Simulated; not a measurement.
**Li3Cr2Au4: two electronic states of one cell**

An SCF can end in more than one state. 

Method: DFT, r2SCAN, with U = 6.2 eV and J = 0.76 eV on Cr d, plane waves, PAW.

## (1) The structure

Symmetry: C2/m, No. 12, monoclinic system. The conventional cell has a = 11.275 Å, b = 3.149 Å, c = 8.230 Å, α = 90.00°, β = 119.10°, γ = 90.00°. Li (site symmetry 2/m) has 4 Au at 2.37 Å as nearest neighbours. Li (site symmetry m) has 4 Au at 2.11 to 2.24 Å as nearest neighbours. Cr (site symmetry m) has 4 Au at 2.13 to 2.16 Å as nearest neighbours. Around Au (site symmetry m) lie 3 Li at 2.11 to 2.37 Å and 2 Cr at 2.13 Å. Au (site symmetry m) is surrounded by 2 Cr at 2.16 Å and 3 Li at 2.22 to 2.24 Å.

Its coordinates follow in the input file.

The states: A, Cr4 down, Cr5 up (collinear spin); B, Cr4 up, Cr5 up (collinear spin). Each run reads its own saved solution as saved_state.

## (2) State A: the run

The input, input.yaml:

```yaml
crystal:
  lattice:
    - [0.0, 3.14932399, 0.0]
    - [5.63772063, -1.574662, 0.0]
    - [-1.63498442, 1.574662, -7.19151218]
  atoms:
    - { symbol: Li, position: [0.0, 0.5, 0.5] }
    - { symbol: Li, position: [0.362, 0.592, 0.868] }
    - { symbol: Li, position: [0.638, 0.408, 0.132] }
    - { symbol: Cr, position: [0.1609, 0.0489, 0.7271], spin: 3.0 }
    - { symbol: Cr, position: [0.8391, 0.9511, 0.2729], spin: 3.0 }
    - { symbol: Au, position: [0.5671, 0.79, 0.6558] }
    - { symbol: Au, position: [0.4329, 0.21, 0.3442] }
    - { symbol: Au, position: [0.2564, 0.6917, 0.1789] }
    - { symbol: Au, position: [0.7436, 0.3083, 0.8211] }
  symmetry: { detect: false, time_reversal: true }
kpoints:
  mp_grid: { grid: [6, 6, 6], shift: [0, 0, 0] }
  band_path:
    path:
      - [0.0, 0.0, 0.0]
      - [0.55109057, -0.27554528, 0.27554528]
      - [0.44890943, -0.72445472, 0.72445472]
      - [0.0, -0.5, 0.5]
      - [0.0, 0.0, 0.0]
      - [0.0, -0.5, 0.0]
      - [0.48294929, -0.74147464, 0.24147464]
      - [0.51705071, -0.25852536, -0.24147464]
      - [0.0, 0.0, -0.5]
      - [0.0, 0.0, 0.0]
      - [0.5, -0.5, 0.0]
    npoints: 7
magnetization:
  spin_polarized: true
scf:
  occupations: { method: fermi_dirac }
  lower_state_search: "off"
  max_iter: 200
hamiltonian:
  pseudopotentials: { kind: paw }
  xc: r2scan
  hubbard:
    projectors: all-electron-ortho-atomic
    sites: [{ species: Cr, l: d, u: 6.2, j: 0.76 }]
basis:
  ecutwfc: 500
  fft_grid_basis: typed
output:
  forces: true
  stress: true
  eigenvalues: true
  bader: true
  populations: true
  elf: true
  write_potential: true
  volumetric_format: npy
  dos:
    e_range: [-12, 8]
    de: 0.05
    projected: { site_lists: { Au: [Au], Cr: [Cr], Li: [Li] } }
  write_density: true
checkpoint:
  read: saved_state
```

On the command line:

```
> dft run input.yaml --threads 2 --pin off --max-ram 5120MiB --backend cpu --events-out ev --progress --plain --runs-dir out
```

The program printed (excerpt; [...] marks lines left out):

```text
Warning: RAYON_NUM_THREADS=2 ignored (pool sized by the plan → 2); use --threads N
Li: projections on atomic orbitals take those of the free atom 1s2 2s1, of charge +0.00 (hamiltonian.pseudopotentials.projection_atoms); the dataset's partial waves leave at most 8.9e-11 of an orbital's norm unspanned inside its sphere
Cr: projections on atomic orbitals take those of the free atom [Ne] 3s2 3p6 3d5 4s1, of charge +0.00 (hamiltonian.pseudopotentials.projection_atoms); the dataset's partial waves leave at most 7.0e-7 of an orbital's norm unspanned inside its sphere
Au: projections on atomic orbitals take those of the free atom [Kr 4d10 4f14] 5s2 5p6 5d10 6s1, of charge +0.00 (hamiltonian.pseudopotentials.projection_atoms); the dataset's partial waves leave at most 9.9e-5 of an orbital's norm unspanned inside its sphere
[...]
Pseudopotentials: kind: paw
Pseudopotential: Li, paw, valence charge 3, recommended cutoff 500 eV (meta_gga), Li.paw
Pseudopotential: Cr, paw, valence charge 14, recommended cutoff 500 eV (meta_gga), Cr.paw
Pseudopotential: Au, paw, valence charge 19, recommended cutoff 500 eV (meta_gga), Au.paw
Functional definition: r2SCAN
[...]
Crystal: 9 atoms, lattice volume = 127.685 Å³
Basis set: ecut = 500 eV, 3243 PW (Γ), exchange–correlation on 96×180×240 points (64 copies of the dense FFT grid, shifted against one another)
Bands: 72, of which v1, the nominal top of the filled ones, is band 57 counted from 1 (56 counted from 0)
Symmetry: 1 space group operations
k-points: 112 of 216 (time reversal used)
[...]
WARN: the starting moments were not kept: 1 of 2 ended reversed and 1 kept their direction, counting a site from 0.1 of the cell's largest site moment. The largest reversed, site 3 (counted from 0, in the order of the report's site_moments_mub), started with +3.0 μB and closes at -3.4e0 [...]
--- Forces (eV/Å), atoms counted from 1 ---
  atom   1  Li    -0.00000499    -0.00000028     0.00001109
  atom   2  Li     0.81047916    -0.00000153    -0.79421946
  atom   3  Li    -0.81047942     0.00000110     0.79420669
  atom   4  Cr     1.22726428    -0.00000051     0.83184070
  atom   5  Cr    -1.22726688     0.00000512    -0.83184557
  atom   6  Au    -8.03982645     0.00001742     4.89801994
  atom   7  Au     8.03982366    -0.00001164    -4.89802922
  atom   8  Au    -7.02474952     0.00000195     3.07997809
[...]
--- Stress (GPa, compression-positive) ---
       85.766222      -0.000014     -28.191836
       -0.000017     108.520812       0.000001
      -28.191790       0.000000      30.981071
  P = ⅓ Tr σ = 75.0894 GPa (750.894 kbar)
--- Band table (eV; the first three rows and the last of 224) ---
[...]
Occupation matrices written to <dir>
--- Löwdin populations: 9 sites ---
  site symbol       q [e]    m [muB]
     0     Li      2.6456     0.0000
     1     Li      2.6708    -0.0063
     2     Li      2.6708     0.0063
     3     Cr     13.9645    -4.3985
     4     Cr     13.9645     4.3985
     5     Au     19.0468    -0.0612
     6     Au     19.0468     0.0612
     7     Au     19.0734     0.0532
     8     Au     19.0734    -0.0532
  spilling = 0.007463 (of n_electrons = 113.000000)
--- Bader charges: 9 sites ---
  site symbol  charge [e]  shift [e]    m [muB]
     0     Li      0.8429     0.0015     0.0000
     1     Li      0.8188     0.0022    -0.0030
     2     Li      0.8188     0.0022     0.0030
     3     Cr      0.7744     0.0032    -3.9638
     4     Cr      0.7744     0.0032     3.9638
     5     Au     -0.9998     0.0031    -0.2922
     6     Au     -0.9999     0.0031     0.2922
     7     Au     -1.0148     0.0030     0.2928
     8     Au     -1.0149     0.0030    -0.2928
  estimated error of the sums over rays = 7.1e-4 e
```

Wall time 4.5 min (2 threads of Intel Xeon 6975P-C (Granite Rapids), shared host); peak memory 2.6 GiB.

## (3) State A: levels and charges

Counts of states in windows (eV from the Fermi level; tetrahedra), total and projected:

| from | to | total | up | down | Au s | Au d | Cr d | Li s |
| --- | --- | --- | --- | --- | --- | --- | --- | --- |
| -8.0 | -7.0 | 8.19 | 4.09 | 4.09 | 0.78 | 5.43 | 1.48 | 0.20 |
| -7.0 | -6.0 | 13.12 | 6.55 | 6.55 | 0.54 | 10.91 | 1.07 | 0.27 |
| -6.0 | -5.0 | 14.65 | 7.33 | 7.33 | 0.41 | 13.31 | 0.41 | 0.27 |
| -5.0 | -4.0 | 4.88 | 2.44 | 2.44 | 0.68 | 3.26 | 0.53 | 0.20 |
| -4.0 | -3.0 | 3.52 | 1.76 | 1.76 | 0.67 | 1.15 | 1.30 | 0.20 |
| -3.0 | -2.0 | 6.10 | 3.05 | 3.05 | 1.00 | 1.75 | 2.88 | 0.20 |
| -2.0 | -1.0 | 2.50 | 1.25 | 1.25 | 0.49 | 0.60 | 0.93 | 0.21 |
| -1.0 | 0.0 | 1.73 | 0.86 | 0.86 | 0.24 | 0.30 | 0.48 | 0.27 |
| 0.0 | 1.0 | 2.31 | 1.15 | 1.15 | 0.22 | 0.12 | 0.32 | 0.57 |
| 1.0 | 2.0 | 2.53 | 1.26 | 1.26 | 0.31 | 0.09 | 0.36 | 0.62 |
| 2.0 | 3.0 | 2.38 | 1.19 | 1.19 | 0.32 | 0.07 | 0.41 | 0.32 |
| 3.0 | 4.0 | 2.73 | 1.36 | 1.36 | 0.25 | 0.07 | 0.64 | 0.32 |
| 4.0 | 5.0 | 3.75 | 1.87 | 1.87 | 0.22 | 0.10 | 1.12 | 0.29 |

Gathered by element (positive charge: electrons given up): Löwdin charges also hold the electrons that the projection spills.

| element | atoms | Bader charge (e) | Bader volume (Å³) | Löwdin charge (e) | Bader moment, size (μB) |
| --- | --- | --- | --- | --- | --- |
| Li | 3 | +0.82 to +0.84 | 2.6 to 2.9 | +0.33 to +0.36 | 0.00 |
| Cr | 2 | +0.77 | 11.0 | +0.04 | 3.96 |
| Au | 4 | -1.01 to -1.00 | 24.4 | -0.07 to -0.05 | 0.29 |

Löwdin charges rest on a small set of atomic orbitals that misses 0.7 % of the electrons, so they need not add up to the cell's charge and can differ from Bader's even in sign.

Occupation eigenvalues of the Hubbard shells:

| atom | shell | spin | eigenvalues |
| --- | --- | --- | --- |
| Cr4 | d | up | 0.05 0.06 0.06 0.10 0.17 |
| Cr4 | d | down | 0.92 0.94 0.97 0.97 0.98 |
| Cr5 | d | up | 0.92 0.94 0.97 0.97 0.98 |
| Cr5 | d | down | 0.05 0.06 0.06 0.10 0.17 |

The main site moments: Cr4 down, Cr5 up.

## (4) State B: the run

input.yaml, as its differences from that of step 2:

```diff
@@ -18,16 +18,2 @@
   mp_grid: { grid: [6, 6, 6], shift: [0, 0, 0] }
-  band_path:
-    path:
-      - [0.0, 0.0, 0.0]
-      - [0.55109057, -0.27554528, 0.27554528]
-      - [0.44890943, -0.72445472, 0.72445472]
-      - [0.0, -0.5, 0.5]
-      - [0.0, 0.0, 0.0]
-      - [0.0, -0.5, 0.0]
-      - [0.48294929, -0.74147464, 0.24147464]
-      - [0.51705071, -0.25852536, -0.24147464]
-      - [0.0, 0.0, -0.5]
-      - [0.0, 0.0, 0.0]
-      - [0.5, -0.5, 0.0]
-    npoints: 7
 magnetization:
@@ -51,3 +37,2 @@
   eigenvalues: true
-  bader: true
   populations: true
```

On the command line:

```
> dft run input.yaml --threads 2 --pin off --max-ram 5120MiB --backend cpu --events-out ev --progress --plain --runs-dir out
```

The program printed (excerpt; [...] marks lines left out):

```text
Warning: RAYON_NUM_THREADS=2 ignored (pool sized by the plan → 2); use --threads N
Li: projections on atomic orbitals take those of the free atom 1s2 2s1, of charge +0.00 (hamiltonian.pseudopotentials.projection_atoms); the dataset's partial waves leave at most 8.9e-11 of an orbital's norm unspanned inside its sphere
Cr: projections on atomic orbitals take those of the free atom [Ne] 3s2 3p6 3d5 4s1, of charge +0.00 (hamiltonian.pseudopotentials.projection_atoms); the dataset's partial waves leave at most 7.0e-7 of an orbital's norm unspanned inside its sphere
Au: projections on atomic orbitals take those of the free atom [Kr 4d10 4f14] 5s2 5p6 5d10 6s1, of charge +0.00 (hamiltonian.pseudopotentials.projection_atoms); the dataset's partial waves leave at most 9.9e-5 of an orbital's norm unspanned inside its sphere
[...]
[... 1 set-up line as earlier in the session ...]
[...]
  atom   4  Cr     1.27966116     0.00000113     0.64025958
  atom   5  Cr    -1.27966117    -0.00000120    -0.64025963
  atom   6  Au    -8.07352643     0.00000012     4.84516440
  atom   7  Au     8.07352641    -0.00000016    -4.84516439
  atom   8  Au    -6.95907266    -0.00000065     3.01857503
[...]
--- Stress (GPa, compression-positive) ---
       85.791573      -0.000013     -28.044925
       -0.000013     107.305459      -0.000009
      -28.044881      -0.000009      31.495016
  P = ⅓ Tr σ = 74.8640 GPa (748.640 kbar)
--- Band table (eV; the first three rows and the last of 224) ---
[...]
Occupation matrices written to <dir>
--- Löwdin populations: 9 sites ---
  site symbol       q [e]    m [muB]
     0     Li      2.6658     0.0212
     1     Li      2.6689     0.0171
     2     Li      2.6689     0.0171
     3     Cr     13.9782     4.3492
     4     Cr     13.9782     4.3492
     5     Au     19.0448     0.0761
     6     Au     19.0448     0.0761
     7     Au     19.0614     0.0655
     8     Au     19.0614     0.0655
  spilling = 0.007323 (of n_electrons = 113.000000)
```

It took 4.1 min on 2 threads of Intel Xeon 6975P-C (Granite Rapids), shared host; peak memory 2.3 GiB.

## (5) State B: levels and charges

Counts of states in windows (eV from the Fermi level; tetrahedra), total and projected:

| from | to | total | up | down | Au s | Au d | Cr d | Li s |
| --- | --- | --- | --- | --- | --- | --- | --- | --- |
| -8.0 | -7.0 | 7.86 | 4.76 | 3.10 | 0.72 | 5.29 | 1.38 | 0.20 |
| -7.0 | -6.0 | 13.27 | 5.92 | 7.34 | 0.56 | 11.00 | 1.11 | 0.26 |
| -6.0 | -5.0 | 14.53 | 6.07 | 8.47 | 0.42 | 13.15 | 0.42 | 0.27 |
| -5.0 | -4.0 | 5.11 | 2.64 | 2.47 | 0.69 | 3.42 | 0.60 | 0.20 |
| -4.0 | -3.0 | 3.46 | 2.38 | 1.08 | 0.71 | 1.14 | 1.17 | 0.23 |
| -3.0 | -2.0 | 6.21 | 5.06 | 1.15 | 1.08 | 1.77 | 2.96 | 0.17 |
| -2.0 | -1.0 | 2.07 | 1.76 | 0.30 | 0.36 | 0.51 | 0.83 | 0.17 |
| -1.0 | 0.0 | 2.13 | 1.48 | 0.66 | 0.26 | 0.34 | 0.61 | 0.36 |
| 0.0 | 1.0 | 2.15 | 1.02 | 1.12 | 0.22 | 0.14 | 0.33 | 0.48 |
| 1.0 | 2.0 | 2.40 | 1.09 | 1.31 | 0.27 | 0.09 | 0.34 | 0.61 |
| 2.0 | 3.0 | 2.64 | 1.21 | 1.42 | 0.34 | 0.08 | 0.47 | 0.40 |
| 3.0 | 4.0 | 2.66 | 1.09 | 1.57 | 0.27 | 0.07 | 0.62 | 0.29 |
| 4.0 | 5.0 | 3.62 | 1.42 | 2.21 | 0.22 | 0.10 | 1.09 | 0.28 |

By element, from the tables in the log (a charge is positive for electrons lost): Löwdin charges also hold the electrons that the projection spills.

| element | atoms | Löwdin charge (e) | sphere moment, size (μB) |
| --- | --- | --- | --- |
| Li | 3 | +0.33 | 0.02 to 0.03 |
| Cr | 2 | +0.02 | 3.39 |
| Au | 4 | -0.06 to -0.05 | 0.09 to 0.10 |

The Löwdin projection spills 0.7 % of the electrons and depends on the orbitals chosen; where it disagrees with Bader's partition, neither is an observable.

Eigenvalues of the corrected shells' occupation matrices:

| atom | shell | spin | eigenvalues |
| --- | --- | --- | --- |
| Cr4 | d | up | 0.88 0.96 0.98 0.98 0.98 |
| Cr4 | d | down | 0.05 0.06 0.06 0.11 0.18 |
| Cr5 | d | up | 0.88 0.96 0.98 0.98 0.98 |
| Cr5 | d | down | 0.05 0.06 0.06 0.11 0.18 |

The main site moments: Cr4 up, Cr5 up.

## (6) The states side by side

| state | free energy (meV/atom) | largest site moment (μB) | size of the net moment (μB/cell) | gap (eV) | pressure (GPa) | largest force (eV/Å) | SCF cycles |
| --- | --- | --- | --- | --- | --- | --- | --- |
| A | 0.0 | 3.40 | 0.00 | metal | 75.1 | 9.41 | 14 |
| B | 7.0 | 3.39 | 9.23 | metal | 74.9 | 9.42 | 19 |

**Reading.** State A lies lowest, 7.0 meV per atom under state B. The atoms are far from rest (forces to 9.4 eV/Å), so order and character hold for this geometry alone. Every run converged, so convergence alone does not show that a state is the lowest.

Keep in mind: the k mesh is coarse for a cell without a gap; atoms or cell far from equilibrium.
